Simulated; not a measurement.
# GaN: the crystal squeezed far

An exercise on one series of results from a longer session: the logs are not shown, and one member is left open.

Method: DFT LDA, with the methods named in each step.

### Starting point

It takes space group Fm-3m (No. 225, cubic). Conventional cell: a = 4.309 Å, b = 4.309 Å, c = 4.309 Å, α = 90.00°, β = 90.00°, γ = 90.00°. Ga (site symmetry m-3m) has 6 N at 2.15 Å as nearest neighbours. N (site symmetry m-3m) has 6 Ga at 2.15 Å as nearest neighbours.

Structure file:

```xyz
2
Lattice="0.0000 2.1544 2.1544 2.1544 0.0000 2.1544 2.1544 2.1544 0.0000" Properties=species:S:1:pos:R:3 pbc="T T T"
Ga    0.0000    0.0000    0.0000
N     2.1544    2.1544    2.1544
```

Whether this phase is the stable one at these pressures isn't tested.

Atoms are numbered in the order of the input: Ga1, N2.

The first run:

input.yaml

```yaml
crystal:
  lattice:
    - [0.0, 2.15443469, 2.15443469]
    - [2.15443469, 0.0, 2.15443469]
    - [2.15443469, 2.15443469, 0.0]
  atoms:
    - { symbol: Ga, position: [0.0, 0.0, 0.0] }
    - { symbol: "N", position: [0.5, 0.5, 0.5] }
kpoints:
  mp_grid: { grid: [17, 17, 17] }
scf:
  occupations: { method: fermi_dirac, width: 0.1 }
hamiltonian:
  xc: lda
  pseudopotentials: { kind: paw }
output:
  forces: true
  stress: true
relax:
  f_tol: 0.005
  max_steps: 40
  cell: {}
```

The run is started by

```sh
$ dft run input.yaml --threads 1 --pin off --max-ram 2048MiB --backend cpu --events-out ev --progress --plain --runs-dir out
```

Steps of the session up to this table: Cell relaxed at zero pressure, PAW; Volume scaled by 1, PAW; Volume scaled by 0.94, PAW; Volume scaled by 0.88, PAW; Volume scaled by 0.8, PAW; Volume scaled by 0.72, PAW; Volume scaled by 0.64, PAW; Volume scaled by 0.55, PAW; Volume scaled by 0.55, PAW (core large).

One table of the session follows, with a row left open; its other results are not shown here.

 The rows PAW, 0.55 and PAW (core large), 0.55 agree to the last digit and may rest on the same set-up.

```
          method  volume over the first  volume (Å³/atom)  pressure (GPa)  gap on the k mesh (eV)
             PAW                      1             9.137           -0.01                    0.65
             PAW                   0.94             8.589           17.71                    1.06
             PAW                   0.88             8.041           42.51                    1.53
             PAW                    0.8                 ?               ?                       ?
             PAW                   0.72             6.579          169.80                    3.13
             PAW                   0.64             5.848          297.29                    4.19
             PAW                   0.55             5.025          549.33                    5.64
PAW (core large)                   0.55             5.025          549.33                    5.64
```

Q: Estimate the row for PAW, 0.8 from the others.

**Answer.** volume (Å³/atom): 7.310; pressure (GPa): 91.64; gap on the k mesh (eV): 2.26. In the column «volume (Å³/atom)» it lies between PAW, 0.72 (6.579) and PAW, 0.88 (8.041).

Limits of these values: A fit over so wide a range leans to the high pressures, so B₀ can be off by several per cent. These are semilocal Kohn-Sham gaps, which aren't the measured quantity. Warnings in the runs' records: datasets by core.

Run times: 9 timed runs behind this (inputs of 2 atoms) took 1.6 to 21 s of wall time each (median 2.5 s), on one thread of Intel Xeon Platinum 8488C (Sapphire Rapids). The hosts were shared, so the times are rough. The program was a development build.
